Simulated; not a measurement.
**SrO (SMILES [O][Sr]): levels of theory compared**

We compute a comparison of 6 runs (B2PLYP/STO-3G, PBE/STO-3G, PBE0/STO-3G, UPBE0/STO-3G, r2SCAN0/STO-3G, BCCD(T)/STO-3G) of SrO. 

The results are computed with an electronic-structure code.

8 further runs of the same task are left out: 8 that didn't finish.

## (1) The system as given

SrO: 2 atoms, total charge 0, spin state singlet. As SMILES, `[O][Sr]`. The Sr2–O1 distance was set to 4.006 Å, away from the relaxed value.

## (2) A single-point energy at B2PLYP/STO-3G (run 1)

Contents of input.yaml:

```yaml
crystal:
  periodic: [false, false, false]
  atoms:
    - symbol: O
      position_ang: [0.000000, 0.000000, -2.003130]
    - symbol: Sr
      position_ang: [0.000000, 0.000000, 2.003170]
basis:
  gaussian:
    orbitals: STO-3G
correlation:
  frozen_orbitals: {O: 1, Sr: 14}
accuracy: high
hamiltonian:
  xc: {name: B2PLYP}
```

Started as:

```sh
$ dft run input.yaml --threads 1 --pin off --max-ram 2610MiB --events-out events.jsonl --progress --plain --runs-dir runs
```

What it wrote:

```text
Warning: RAYON_NUM_THREADS=1 ignored (pool sized by the plan → 1); use --threads N
Functional definition: B2PLYP
  name "B2PLYP"
  parameter a = 0.53
  parameter c = 0.27
  exchange = (1 - a)*b88_x + a*exact_x
  correlation = (1 - c)*lyp_c + c*(mp2_os + mp2_ss)
351 factors; integrals over basis functions are off by at most 1.6e-7 eV
mean field evaluation 1: about -86338.5087 eV, gradient 1.6e1 eV
mean field evaluation 2: about -86338.5151 eV, gradient 1.6e1 eV
mean field evaluation 4: about -86158.7827 eV, gradient 3.2e1 eV
mean field evaluation 8: about -86338.8305 eV, gradient 1.9e1 eV
mean field evaluation 16: about -86371.2432 eV, gradient 7.4e-4 eV
mean field evaluation 32: about -86371.2429 eV, gradient 5.2e-2 eV
mean field evaluation 64: about -86371.1166 eV, gradient 2.1e-1 eV
mean field -86371.24321807 eV, -3174.0846437326 hartree, gradient 8.2e-8 eV, S^2 0.000000; 6 other end points of the search recorded, 0 dependent functions left out; unrestricted orbitals would lower it
15 core orbitals not correlated: weight in the atoms' cores, before any rotation towards them, 1.000 or more for the frozen orbitals, at most 0.000 for the correlated occupied ones
reference -86371.24323471 eV, -3174.0846443443 hartree; 8, 8 occupied and 4, 4 virtual orbitals, 351 factors
second order -1.42827104 eV of doubles, -0.00000000 eV of singles
Total energy: -86371.62886789 eV, -3174.0988161023 hartree
```

Wall time 5.7 s (1 thread of Arm Neoverse V1, shared host); peak memory 0.1 GiB.

## (3) A single-point energy at PBE/STO-3G (run 2)

Contents of run.yaml:

```yaml
crystal:
  periodic: [false, false, false]
  atoms:
    - {symbol: O, position_ang: [0.000000, 0.000000, -2.003130]}
    - {symbol: Sr, position_ang: [0.000000, 0.000000, 2.003170]}
basis:
  gaussian:
    orbitals: STO-3G
accuracy: high
hamiltonian:
  xc: {name: PBE}
```

Started as:

```sh
$ dft run run.yaml --threads 1 --pin off --max-ram 2610MiB --events-out events.jsonl --progress --plain --runs-dir runs
```

What it wrote:

```text
Warning: RAYON_NUM_THREADS=1 ignored (pool sized by the plan → 1); use --threads N
Functional definition: PBE
  name "PBE"
  parameter kappa = 0.804
  parameter beta = 0.06672455060314922
  exchange = pbe_x(kappa = kappa, mu = beta*pi^2/3)
  correlation = pbe_c(beta = beta)
351 factors; integrals over basis functions are off by at most 1.6e-7 eV
mean field evaluation 1: about -86334.0256 eV, gradient 1.9e1 eV
mean field evaluation 2: about -85906.6517 eV, gradient 2.8e1 eV
mean field evaluation 4: about -86331.8265 eV, gradient 2.7e1 eV
mean field evaluation 8: about -86367.7214 eV, gradient 1.4e0 eV
mean field evaluation 16: about -86367.0087 eV, gradient 2.3e0 eV
mean field evaluation 32: about -86367.7732 eV, gradient 4.4e-2 eV
mean field -86367.77485209 eV, -3173.9571836338 hartree, gradient 4.0e-8 eV, S^2 0.000000; 4 other end points of the search recorded, 0 dependent functions left out
reference -86367.77485384 eV, -3173.9571836980 hartree; 23, 23 occupied and 4, 4 virtual orbitals, 351 factors
Total energy: -86367.77485384 eV, -3173.9571836980 hartree
```

Wall time 3.9 s (1 thread of Arm Neoverse V1, shared host); peak memory 0.1 GiB.

Runs 3 to 4 aren't shown in full; the table further down has their settings and results.

## (4) The energy at r2SCAN0/STO-3G (run 5)

Contents of job.yaml:

```yaml
basis:
  gaussian:
    orbitals: STO-3G
crystal:
  periodic: [false, false, false]
  atoms:
    - {symbol: O, position_ang: [0.000000, 0.000000, -2.003130]}
    - {symbol: Sr, position_ang: [0.000000, 0.000000, 2.003170]}
hamiltonian:
  xc: {name: r2SCAN0}
accuracy: high
```

Started as:

```sh
$ dft run job.yaml --threads 1 --pin off --max-ram 2610MiB --events-out events.jsonl --progress --plain --runs-dir runs
```

What it wrote:

```text
Warning: RAYON_NUM_THREADS=1 ignored (pool sized by the plan → 1); use --threads N
Functional definition: r2SCAN0
  name "r2SCAN0"
  parameter a = 0.25
  parameter k0 = 0.174
  parameter k1 = 0.065
  parameter a1 = 4.9479
  exchange = (1 - a)*r2scan_x(k0 = k0, k1 = k1, a1 = a1) + a*exact_x
  correlation = r2scan_c
351 factors; integrals over basis functions are off by at most 1.6e-7 eV
mean field evaluation 1: about -86354.0174 eV, gradient 1.7e1 eV
mean field evaluation 2: about -85924.4301 eV, gradient 4.1e1 eV
mean field evaluation 4: about -86385.9007 eV, gradient 2.4e0 eV
mean field evaluation 8: about -86386.0579 eV, gradient 1.9e0 eV
mean field evaluation 16: about -86386.1329 eV, gradient 2.1e-5 eV
mean field -86386.13285214 eV, -3174.6318276923 hartree, gradient 8.3e-8 eV, S^2 0.000000; 1 other end points of the search recorded, 0 dependent functions left out
reference -86386.13285241 eV, -3174.6318277022 hartree; 23, 23 occupied and 4, 4 virtual orbitals, 351 factors
Total energy: -86386.13285241 eV, -3174.6318277022 hartree
```

It took 6.6 s on 1 thread of Arm Neoverse V1, shared host; peak memory 0.15 GiB.

## (5) The energy at BCCD(T)/STO-3G (run 6)

Contents of input.yaml:

```yaml
crystal:
  periodic: [false, false, false]
  atoms:
    - {symbol: O, position_ang: [0.000000, 0.000000, -2.003130]}
    - {symbol: Sr, position_ang: [0.000000, 0.000000, 2.003170]}
basis:
  gaussian:
    orbitals: STO-3G
accuracy: high
magnetization:
  spin_polarized: false
  initial_magnetization: 0
correlation:
  method: bccd_t
  frozen_orbitals: {O: 1, Sr: 14}
scf:
  omitted_lower_state_checks: [cluster_reference, increment]
```

Started as:

```sh
$ dft run input.yaml --threads 1 --pin off --max-ram 2610MiB --events-out events.jsonl --progress --plain --runs-dir runs
```

What it wrote:

```text
Warning: RAYON_NUM_THREADS=1 ignored (pool sized by the plan → 1); use --threads N
[... 16 lines left out ...]
15 core orbitals not correlated: weight in the atoms' cores, before any rotation towards them, 1.000 or more for the frozen orbitals, at most 0.000 for the correlated occupied ones
[... 34 lines left out ...]
Total energy: -86337.88900489 eV, -3172.8588990067 hartree
Checks for a lower state left out: cluster_reference, increment
```

Wall time 0.64 s (1 thread of Arm Neoverse V1, shared host).

## (6) Overview of the runs

| run | level | frozen core orbitals | energy (Eh) | wall time |
| --- | --- | --- | --- | --- |
| 1 | B2PLYP/STO-3G | 15 | -3174.098816 | 5.7 s |
| 2 | PBE/STO-3G | – | -3173.957184 | 3.9 s |
| 3 | PBE0/STO-3G | – | -3174.199686 | 2.5 s |
| 4 | UPBE0/STO-3G | – | -3174.282549 | 16 s |
| 5 | r2SCAN0/STO-3G | – | -3174.631828 | 6.6 s |
| 6 | BCCD(T)/STO-3G | 15 | -3172.858899 | 0.64 s |

## (7) Summary of results

| quantity | value |
| --- | --- |
| run 6: total energy | -3172.85890 Eh |
| run 6: correlation energy (15 core orbitals frozen) | -79.3 mEh |
| run 6: (T) correction | -0.31 mEh |

In words: Totals of different functionals can't be ranked against each other. In runs 1, 6 the log says that unrestricted orbitals would lower the reference, so the values rest on an unstable closed-shell determinant (other closed-shell runs at this shape may share the fault). In runs 1, 2, 3, 4, 5, 6 the basis is minimal, so the values are rough. In runs 1, 2, 3, 4, 5, 6 relativity is left out where basis or elements ask for it. Spin contamination of the reference: run 4 ⟨S²⟩ = 1.00. Where it is this large, the reference is a mixture of spin states, and values that rest on it are in doubt. All runs together took 35 s, the longest 16 s.
